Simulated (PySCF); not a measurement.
# Zr-, Zr: excitation energies in aug-cc-pVDZ-PP with ECP28, part 4 of 4

Aim: the excitation energy of zirconium from differences of total energies, at each level of theory, and how far each lands from the tabulated value where there is one.

PySCF 2.14.0; aug-cc-pVDZ-PP with ECP28, a scalar-relativistic core potential. The scripts are equivalent inputs of a driver's runs.

### Step 7. Zr [Kr] 4d1 5s2 5p1, continued

**MP2 (valence)**

input.py

```python
from pyscf import gto, scf, dft, mp, cc
import basis_set_exchange as bse
txt = bse.get_basis("aug-cc-pVDZ-PP", elements=["Zr"], fmt="nwchem", header=False)
cut = txt.index("\nECP")
mol = gto.M(atom="Zr 0 0 0", charge=0, spin=2, symmetry="D2h",
            basis=gto.basis.parse(txt[:cut]),
            ecp={"Zr": gto.basis.parse_ecp(txt[cut:])})
mf = scf.UHF(mol)
mf.irrep_nelec = {'Ag': (2, 2), 'B1g': (1, 0), 'B1u': (2, 1), 'B2u': (1, 1), 'B3u': (1, 1)}
mf.kernel()
mp.UMP2(mf, frozen=4).kernel()
```

The driver printed no log here.

CPU time 0.07 s on a shared host, the integrals not counted.

With 4 electrons correlated, the MP2 correlation energy is -0.03924 hartree (-0.00629 same spin, -0.03295 opposite spin); the SCS form gives -0.04163. Largest pairs of shells: 5s-5p -0.0148, 5s-5s -0.0145, 4d-5s -0.0083, 4d-5p -0.0016, 5p-5p 0.0000.

### Step 8. The energy differences

Excitation energy: Zr [Kr] 4d2 5s2 (3F) → Zr [Kr] 4d4 (5D).

```
           method  value (eV)
              UHF       2.441
              LDA       2.035
              PBE       1.912
             PBE0       1.992
           r2SCAN       1.981
           PBEsol       1.847
        CAM-B3LYP       2.525
            HSE06       2.023
            TPSSh       2.136
    MP2 (valence)       2.687
SCS-MP2 (valence)       3.269
```

Excitation energy: Zr [Kr] 4d2 5s2 (3F) → Zr [Kr] 4d1 5s2 5p1 (high-spin determinant).

```csv
method,value (eV)
UHF,2.872
PBE0,3.192
CAM-B3LYP,3.158
HSE06,3.199
MP2 (valence),2.913
SCS-MP2 (valence),2.854
```

The determinant of Zr mixes LS terms, which raises its energy at the Hartree-Fock and MP2 levels.

The differences also use runs on Zr [Kr] 4d2 5s2 (3F), which are not shown here.

### Step 9. Summary of results

This closing draws on all 4 parts.

| quantity | value |
| --- | --- |
| excitation energy, Zr → [Kr] 4d4 | UHF 2.441, MP2 (valence) 2.687 eV |
| excitation energy, Zr → [Kr] 4d1 5s2 5p1 | UHF 2.872, MP2 (valence) 2.913 eV |

For the first difference the methods span 1.422 eV, from PBEsol (1.847) to SCS-MP2 (valence) (3.269). No reference value is at hand in this session. The basis is finite, and no extrapolation was made.
